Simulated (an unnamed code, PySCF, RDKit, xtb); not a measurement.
**C4H8GeOS: which of the isomers drawn lies lowest?**

A sample of isomers of C4H8GeOS is drawn. Aim: find which of them has the lowest free energy at 298.15 K, then its properties. The sample is small against all isomers, and the most stable one of this formula need not be in it.

The funnel: GFN2-xTB relaxations, single points with a density functional, relaxations at PBE0-D3(BJ)/def2-SVP, harmonic vibrations (at GFN2-xTB), and a last energy at a higher level. All values are calculated.

### Step 1. Drawing up candidates

Isomers were taken from a list of plausible structures; this is a sample, not all of them. That gives 9 candidates.

| label | SMILES | spin |
| --- | --- | --- |
| c005 | C=C1C[O][Ge@H]([SH])[CH2]1 | singlet |
| c029 | CS[CH2][GeH2][CH]=C=O | singlet |
| c037 | C=C([S][GeH3])C(C)=O | singlet |
| c081 | C[C@@H]1C(=O)[CH2][Ge@H]1[SH] | singlet |
| c197 | C[C@@H]1[S][GeH2][CH2]C1=O | singlet |
| c364 | CO[C](=C=S)[GeH2][CH3] | singlet |
| c697 | C[C@@H]1S[CH2][GeH2][C]1=O | singlet |
| c864 | C=C[S][GeH2][CH2]C=O | singlet |
| c938 | C=CSC[C](=O)[GeH3] | singlet |

Candidates are built by distance geometry, with a force field where one applies, in up to four conformers (letters a to d).

### Step 2. Search with GFN2-xTB

All 25 starts are relaxed the same way. One of them, c364b (taken from a list of plausible isomers, embedded by distance geometry and UFF), in full:

start.xyz

```xyz
15
c364b
C     -1.759926     1.371830    -1.831524
C     -1.283105    -0.986823    -1.278378
C     -0.725242    -1.282181    -2.402255
C     -0.542717    -1.879313     1.677740
Ge    -1.435527    -2.455035     0.049536
O     -1.787861     0.211551    -0.957255
S     -0.032918    -1.564720    -3.795991
H     -2.207973     2.210535    -1.332599
H     -0.718532     1.645577    -2.027061
H     -2.323621     1.115632    -2.748394
H     -2.976570    -2.657260     0.333964
H     -0.813186    -3.732918    -0.563851
H     -0.949445    -0.962157     2.085940
H     -0.578385    -2.702325     2.405941
H      0.528705    -1.723970     1.440740
```

Started as:

```console
$ xtb start.xyz --gfn 2 --opt
```

Log (excerpt; [...] marks lines left out):

```text
* xtb version 6.7.1
[...]
          :  # basis functions                  48          :
[...]
          :  # electrons                        40          :
[...]
          :  Hamiltonian                  GFN2-xTB          :
[...]
          :  net charge                          0          :
          :  unpaired electrons                  0          :
[...]
   *** convergence criteria satisfied after 13 iterations ***
[...]
   *** GEOMETRY OPTIMIZATION CONVERGED AFTER 12 ITERATIONS ***
[...]
   *** convergence criteria satisfied after 3 iterations ***
[...]
         ::                     SUMMARY                     ::
         :::::::::::::::::::::::::::::::::::::::::::::::::::::
         :: total energy             -21.806993208151 Eh    ::
         :: gradient norm              0.000660979139 Eh/a0 ::
         :: HOMO-LUMO gap              1.549611078179 eV    ::
         ::.................................................::
         :: SCC energy               -22.053332462379 Eh    ::
         :: -> isotropic ES            0.013394737673 Eh    ::
         :: -> anisotropic ES          0.002302762617 Eh    ::
         :: -> anisotropic XC          0.006886971057 Eh    ::
         :: -> dispersion             -0.010977384390 Eh    ::
         :: repulsion energy           0.246339254228 Eh    ::
         :: add. restraining           0.000000000000 Eh    ::
         :: total charge               0.000000000000 e     ::
         :::::::::::::::::::::::::::::::::::::::::::::::::::::
[...]
        20        2.0000           -0.3478243              -9.4648 (HOMO)
        21                         -0.2908771              -7.9152 (LUMO)
[...]
          | TOTAL ENERGY              -21.806993208151 Eh   |
          | GRADIENT NORM               0.000660979139 Eh/α |
          | HOMO-LUMO GAP               1.549611078179 eV   |
           -------------------------------------------------
[...]
```

### Step 3. Distinct minima at GFN2-xTB

25 of the 25 relaxations converged; 4 ended on a minimum already found. 21 distinct structures remain:

```
label  start                   SMILES after     spin  energy (kcal/mol)
c005a  drawn     C=C1C[O][Ge@H]([SH])[CH2]1  singlet                0.0
c005b  drawn     C=C1C[O][Ge@H]([SH])[CH2]1  singlet                0.1
c197b  drawn     C[C@@H]1[S][GeH2][CH2]C1=O  singlet                2.1
c037b  drawn           C=C([S][GeH3])C(C)=O  singlet               15.2
c081a  drawn  C[C@@H]1C(=O)[CH2][Ge@H]1[SH]  singlet               18.2
c081b  drawn  C[C@@H]1C(=O)[CH2][Ge@H]1[SH]  singlet               19.0
c037a  drawn           C=C([S][GeH3])C(C)=O  singlet               24.4
c697a  drawn     C[C@@H]1S[CH2][GeH2][C]1=O  singlet               34.1
c697b  drawn     C[C@@H]1S[CH2][GeH2][C]1=O  singlet               35.7
c864a  drawn           C=C[S][GeH2][CH2]C=O  singlet               37.0
c864c  drawn           C=C[S][GeH2][CH2]C=O  singlet               38.1
c864b  drawn           C=C[S][GeH2][CH2]C=O  singlet               38.1
c864d  drawn           C=C[S][GeH2][CH2]C=O  singlet               38.4
c029d  drawn          CS[CH2][GeH2][CH]=C=O  singlet               47.0
c029b  drawn          CS[CH2][GeH2][CH]=C=O  singlet               47.1
c029a  drawn          CS[CH2][GeH2][CH]=C=O  singlet               47.3
c029c  drawn          CS[CH2][GeH2][CH]=C=O  singlet               47.7
c938d  drawn             C=CSC[C](=O)[GeH3]  singlet               54.1
c938a  drawn             C=CSC[C](=O)[GeH3]  singlet               54.1
c364b  drawn         CO[C](=C=S)[GeH2][CH3]  singlet               55.8
c938c  drawn             C=CSC[C](=O)[GeH3]  singlet               59.3
```

### Step 4. Second filter: single points

A choice of the minima (the low ones first, few conformers of a pattern, up to a cap) and the lowest that fell apart get a single point at r2SCAN-D4/def2-SVP on the tight-binding geometry, and one at HF/STO-3G for comparison. The lowest singlets are also tried as triplets at the same geometry (label ending in t). The first, c005a:

input.yaml

```yaml
crystal:
  periodic: [false, false, false]
  atoms:
    - {symbol: C, position_ang: [-2.523903, -2.446448, 0.254896]}
    - {symbol: C, position_ang: [-1.570930, -1.561075, 0.022038]}
    - {symbol: C, position_ang: [-1.633315, -0.133373, 0.509748]}
    - {symbol: C, position_ang: [-0.340786, -1.833713, -0.785017]}
    - {symbol: Ge, position_ang: [0.067258, -0.018139, -1.548410]}
    - {symbol: O, position_ang: [-1.116245, 0.764356, -0.450957]}
    - {symbol: S, position_ang: [-0.529066, 0.544597, -3.605151]}
    - {symbol: H, position_ang: [-2.456624, -3.459848, -0.104320]}
    - {symbol: H, position_ang: [-3.398606, -2.196902, 0.831222]}
    - {symbol: H, position_ang: [-1.054889, -0.046008, 1.439751]}
    - {symbol: H, position_ang: [-2.664466, 0.163381, 0.717177]}
    - {symbol: H, position_ang: [1.456279, 0.553552, -1.269046]}
    - {symbol: H, position_ang: [-1.774048, 0.803116, -3.237233]}
    - {symbol: H, position_ang: [-0.498451, -2.617043, -1.523311]}
    - {symbol: H, position_ang: [0.484473, -2.133019, -0.135192]}
basis:
  gaussian:
    orbitals: def2-SVP
hamiltonian:
  xc: r2scan
  dispersion: d4
scf:
  lower_state_search: "off"
```

Started as:

```console
$ dft run input.yaml --threads 4 --pin off --max-ram 7830MiB --events-out events.jsonl --progress --plain --runs-dir runs
```

Log (excerpt; [...] marks lines left out):

```text
Warning: RAYON_NUM_THREADS=4 ignored (pool sized by the plan → 4); use --threads N
Functional definition: r2SCAN
  name "r2SCAN"
[...]
1795 factors; their error is unknown
[...]
mean field -73659.88351536 eV, -2706.9507907273 hartree, gradient 4.1e-6 eV, S^2 0.000000; 0 other end points of the search recorded, 0 dependent functions left out
reference -73659.88352685 eV, -2706.9507911496 hartree; 44, 44 occupied and 116, 116 virtual orbitals, 1795 factors
Total energy: -73659.99437993 eV, -2706.9548649252 hartree
Checks for a lower state left out: stability, starts, cluster_reference, orbital_swaps, neighbouring_geometries, increment
```

Wall time 2.8 s (4 threads of Arm Neoverse V1, shared host); peak memory 0.24 GiB.

Relative energies in kcal/mol, each column from its lowest structure that stays in one piece:

```csv
label,SMILES,spin,GFN2-xTB,HF/STO-3G,r2SCAN-D4/def2-SVP
c197b,C[C@@H]1[S][GeH2][CH2]C1=O,singlet,2.1,0.0,0.0
c005a,C=C1C[O][Ge@H]([SH])[CH2]1,singlet,0.0,14.6,5.4
c005b,C=C1C[O][Ge@H]([SH])[CH2]1,singlet,0.1,15.9,5.9
c081b,C[C@@H]1C(=O)[CH2][Ge@H]1[SH],singlet,19.0,22.3,10.3
c081a,C[C@@H]1C(=O)[CH2][Ge@H]1[SH],singlet,18.2,21.2,10.4
c037b,C=C([S][GeH3])C(C)=O,singlet,15.2,47.0,21.2
c037a,C=C([S][GeH3])C(C)=O,singlet,24.4,47.0,25.2
c197bt,C[C@@H]1[S][GeH2][CH2]C1=O,triplet,–,–,78.1
c005at,C=C1C[O][Ge@H]([SH])[CH2]1,triplet,–,–,97.9
```

### Step 5. Third filter: density-functional geometries

3 candidates are relaxed at PBE0-D3(BJ)/def2-SVP (chosen among the lowest in one piece, one conformer a pattern). The first, c197b:

input.yaml

```yaml
crystal:
  periodic: [false, false, false]
  atoms:
    - {symbol: C, position_ang: [-0.628619, 0.999974, -0.354022]}
    - {symbol: C, position_ang: [0.334486, -0.104431, -0.762213]}
    - {symbol: C, position_ang: [-1.236660, -2.059700, -0.350659]}
    - {symbol: C, position_ang: [0.076833, -1.405963, -0.018901]}
    - {symbol: Ge, position_ang: [-1.392928, -1.914915, -2.324788]}
    - {symbol: O, position_ang: [0.886418, -1.873267, 0.736842]}
    - {symbol: S, position_ang: [0.230882, -0.432891, -2.569290]}
    - {symbol: H, position_ang: [-0.376459, 1.918351, -0.879390]}
    - {symbol: H, position_ang: [-1.655317, 0.733119, -0.607485]}
    - {symbol: H, position_ang: [-0.558039, 1.178091, 0.718709]}
    - {symbol: H, position_ang: [1.365617, 0.205495, -0.578361]}
    - {symbol: H, position_ang: [-1.104343, -3.199799, -3.057155]}
    - {symbol: H, position_ang: [-2.752228, -1.414310, -2.775290]}
    - {symbol: H, position_ang: [-1.244708, -3.082441, 0.021822]}
    - {symbol: H, position_ang: [-2.044543, -1.512082, 0.136475]}
basis:
  gaussian:
    orbitals: def2-SVP
relax:
  f_tol: 0.006
scf:
  lower_state_search: "off"
hamiltonian:
  xc: {name: PBE0}
  dispersion: d3bj
```

Started as:

```console
$ dft run input.yaml --threads 4 --pin off --max-ram 7830MiB --events-out events.jsonl --progress --plain --runs-dir runs
```

Log:

```text
Warning: RAYON_NUM_THREADS=4 ignored (pool sized by the plan → 4); use --threads N
The last accepted step is kept in runs//last_step.txt (removed where the run ends without a failure and the disk answers)
Functional definition: PBE0
  name "PBE0"
  parameter a = 0.25
  parameter kappa = 0.804
  parameter beta = 0.06672455060314922
  exchange = (1 - a)*pbe_x(kappa = kappa, mu = beta*pi^2/3) + a*exact_x
  correlation = pbe_c(beta = beta)
these checks for a lower state are left out or cut short: stability, starts, cluster_reference, orbital_swaps, neighbouring_geometries, increment
1754 factors; integrals over basis functions are off by at most 4.2e-4 eV
mean field evaluation 1: about -73638.3640 eV, gradient 6.0e1 eV
mean field evaluation 2: about -73630.9956 eV, gradient 8.3e1 eV
mean field evaluation 4: about -73646.3406 eV, gradient 6.2e0 eV
mean field evaluation 8: about -73646.4557 eV, gradient 4.8e-1 eV
mean field evaluation 16: about -73646.4562 eV, gradient 7.9e-5 eV
mean field -73646.45621445 eV, -2706.4573465199 hartree, gradient 2.4e-6 eV, S^2 0.000000; 0 other end points of the search recorded, 0 dependent functions left out
the calculation of the forces begins
reference -73646.45624356 eV, -2706.4573475899 hartree; 44, 44 occupied and 116, 116 virtual orbitals, 1754 factors
relax step   1: F+E_penalty+E_count = -73646.87289614 eV  Δ(F+E_penalty+E_count) = +0.000e0 eV  max|allowed force component| = 6.611e-1 eV/Å  Δτ_max = 0.0000 Å  (18 SCF iters, accepted)
these checks for a lower state are left out or cut short: stability, starts, cluster_reference, orbital_swaps, neighbouring_geometries, increment
1754 factors; integrals over basis functions are off by at most 4.3e-4 eV
mean field -73646.50646934 eV, -2706.4591933534 hartree, gradient 2.0e-6 eV, S^2 0.000000; 0 other end points of the search recorded, 0 dependent functions left out
the calculation of the forces begins
reference -73646.50649841 eV, -2706.4591944215 hartree; 44, 44 occupied and 116, 116 virtual orbitals, 1754 factors
relax step   2: F+E_penalty+E_count = -73646.92068140 eV  Δ(F+E_penalty+E_count) = -4.779e-2 eV  max|allowed force component| = 2.148e-1 eV/Å  Δτ_max = 0.0611 Å  (21 SCF iters, accepted)
these checks for a lower state are left out or cut short: stability, starts, cluster_reference, orbital_swaps, neighbouring_geometries, increment
1754 factors; integrals over basis functions are off by at most 4.4e-4 eV
mean field evaluation 32: about -73646.5106 eV, gradient 4.3e-5 eV
mean field -73646.51058382 eV, -2706.4593445575 hartree, gradient 1.2e-6 eV, S^2 0.000000; 0 other end points of the search recorded, 0 dependent functions left out
the calculation of the forces begins
reference -73646.51061290 eV, -2706.4593456262 hartree; 44, 44 occupied and 116, 116 virtual orbitals, 1754 factors
relax step   3: F+E_penalty+E_count = -73646.92420368 eV  Δ(F+E_penalty+E_count) = -3.522e-3 eV  max|allowed force component| = 1.275e-1 eV/Å  Δτ_max = 0.0158 Å  (21 SCF iters, accepted)
[... from here on, the SCF cycles and remarks between the steps are left out ...]
relax step   4: F+E_penalty+E_count = -73646.92480760 eV  Δ(F+E_penalty+E_count) = -6.039e-4 eV  max|allowed force component| = 5.741e-2 eV/Å  Δτ_max = 0.0119 Å  (23 SCF iters, accepted)
relax step   5: F+E_penalty+E_count = -73646.92513479 eV  Δ(F+E_penalty+E_count) = -3.272e-4 eV  max|allowed force component| = 1.474e-2 eV/Å  Δτ_max = 0.0050 Å  (14 SCF iters, accepted)
relax step   6: F+E_penalty+E_count = -73646.92531603 eV  Δ(F+E_penalty+E_count) = -1.812e-4 eV  max|allowed force component| = 1.678e-2 eV/Å  Δτ_max = 0.0067 Å  (14 SCF iters, accepted)
relax step   7: F+E_penalty+E_count = -73646.92539217 eV  Δ(F+E_penalty+E_count) = -7.614e-5 eV  max|allowed force component| = 2.525e-2 eV/Å  Δτ_max = 0.0131 Å  (16 SCF iters, accepted)
relax step   8: F+E_penalty+E_count = -73646.92575312 eV  Δ(F+E_penalty+E_count) = -3.609e-4 eV  max|allowed force component| = 2.475e-2 eV/Å  Δτ_max = 0.0281 Å  (20 SCF iters, accepted)
relax step   9: F+E_penalty+E_count = -73646.92597653 eV  Δ(F+E_penalty+E_count) = -2.234e-4 eV  max|allowed force component| = 3.689e-2 eV/Å  Δτ_max = 0.0298 Å  (20 SCF iters, accepted)
relax step  10: F+E_penalty+E_count = -73646.92608987 eV  Δ(F+E_penalty+E_count) = -1.133e-4 eV  max|allowed force component| = 2.405e-2 eV/Å  Δτ_max = 0.0230 Å  (21 SCF iters, accepted)
relax step  11: F+E_penalty+E_count = -73646.92613615 eV  Δ(F+E_penalty+E_count) = -4.628e-5 eV  max|allowed force component| = 8.723e-3 eV/Å  Δτ_max = 0.0056 Å  (15 SCF iters, accepted)
relax step  12: F+E_penalty+E_count = -73646.92614644 eV  Δ(F+E_penalty+E_count) = -1.029e-5 eV  max|allowed force component| = 1.247e-2 eV/Å  Δτ_max = 0.0039 Å  (15 SCF iters, accepted)
relax step  13: F+E_penalty+E_count = -73646.92615782 eV  Δ(F+E_penalty+E_count) = -1.138e-5 eV  max|allowed force component| = 6.832e-3 eV/Å  Δτ_max = 0.0015 Å  (13 SCF iters, accepted)
these checks for a lower state are left out or cut short: stability, starts, cluster_reference, orbital_swaps, neighbouring_geometries, increment
1754 factors; integrals over basis functions are off by at most 4.6e-4 eV
mean field -73646.51402984 eV, -2706.4594711966 hartree, gradient 1.6e-6 eV, S^2 0.000000; 0 other end points of the search recorded, 0 dependent functions left out
the calculation of the forces begins
reference -73646.51405896 eV, -2706.4594722665 hartree; 44, 44 occupied and 116, 116 virtual orbitals, 1754 factors
relax step  14: F+E_penalty+E_count = -73646.92616254 eV  Δ(F+E_penalty+E_count) = -4.724e-6 eV  max|allowed force component| = 3.690e-3 eV/Å  Δτ_max = 0.0013 Å  (13 SCF iters, accepted)
Total energy: -73646.92619165 eV, -2706.4746178638 hartree
Atom 0 at    -0.588304     1.044300    -0.308583 Å, force     0.001497    -0.001105    -0.000643 eV/Å
Atom 1 at     0.312235    -0.086294    -0.783190 Å, force    -0.002470     0.002094     0.000514 eV/Å
Atom 2 at    -1.253901    -2.077124    -0.383376 Å, force    -0.002839    -0.002447     0.000253 eV/Å
Atom 3 at     0.053298    -1.397416    -0.036198 Å, force     0.003690    -0.001216     0.000934 eV/Å
Atom 4 at    -1.408925    -1.978451    -2.336917 Å, force     0.001674     0.000026     0.002028 eV/Å
Atom 5 at     0.851765    -1.851743     0.741383 Å, force    -0.001621    -0.000175    -0.001796 eV/Å
Atom 6 at     0.158003    -0.396364    -2.594084 Å, force     0.000532     0.000901    -0.001112 eV/Å
Atom 7 at    -0.345600     1.973506    -0.843064 Å, force    -0.000286    -0.000094     0.000018 eV/Å
Atom 8 at    -1.650235     0.824024    -0.496453 Å, force    -0.000755     0.000285    -0.000244 eV/Å
Atom 9 at    -0.452001     1.218906     0.771045 Å, force    -0.000374     0.000951     0.000687 eV/Å
Atom 10 at     1.368521     0.161889    -0.607130 Å, force     0.000759    -0.000386     0.000259 eV/Å
Atom 11 at    -0.990119    -3.272625    -3.050296 Å, force    -0.000187    -0.000614    -0.000245 eV/Å
Atom 12 at    -2.798517    -1.525186    -2.817641 Å, force    -0.000608     0.000172    -0.000383 eV/Å
Atom 13 at    -1.266281    -3.094779     0.026627 Å, force     0.000326     0.000446     0.000122 eV/Å
Atom 14 at    -2.089547    -1.507414     0.054171 Å, force     0.000663     0.001160    -0.000391 eV/Å
Dipole moment:    -0.543837     0.095354    -0.021580 e Å
Checks for a lower state left out: stability, starts, cluster_reference, orbital_swaps, neighbouring_geometries, increment
```

Wall time 49 s (4 threads of Arm Neoverse V1, shared host); peak memory 0.48 GiB.

Energy change by step (eV): 0.0000, -0.0478, -0.0513, -0.0519, -0.0522, -0.0524, -0.0525, -0.0529, -0.0531, -0.0532, -0.0532, -0.0532, -0.0533, -0.0533.

After the run. Bond lengths: C1–C2 1.521 Å, C2–C4 1.531 Å, C3–C4 1.514 Å, C3–Ge5 1.962 Å, C4–O6 1.204 Å, C2–S7 1.844 Å, Ge5–S7 2.242 Å, C1–H8 1.099 Å, C1–H9 1.101 Å, C1–H10 1.102 Å, C2–H11 1.099 Å, Ge5–H12 1.536 Å, Ge5–H13 1.539 Å, C3–H14 1.097 Å, C3–H15 1.102 Å. Some angles: C1–C2–C4 112.6°, C1–C2–S7 112.5°, C4–C2–S7 108.7°, C2–C4–C3 114.8°, C2–C4–O6 121.8°, C3–C4–O6 123.5°, C4–C3–Ge5 105.9°, C3–Ge5–S7 95.4°, C2–S7–Ge5 93.7°, C1–C2–H11 110.6°.

(Continued in part 2 of 3.)
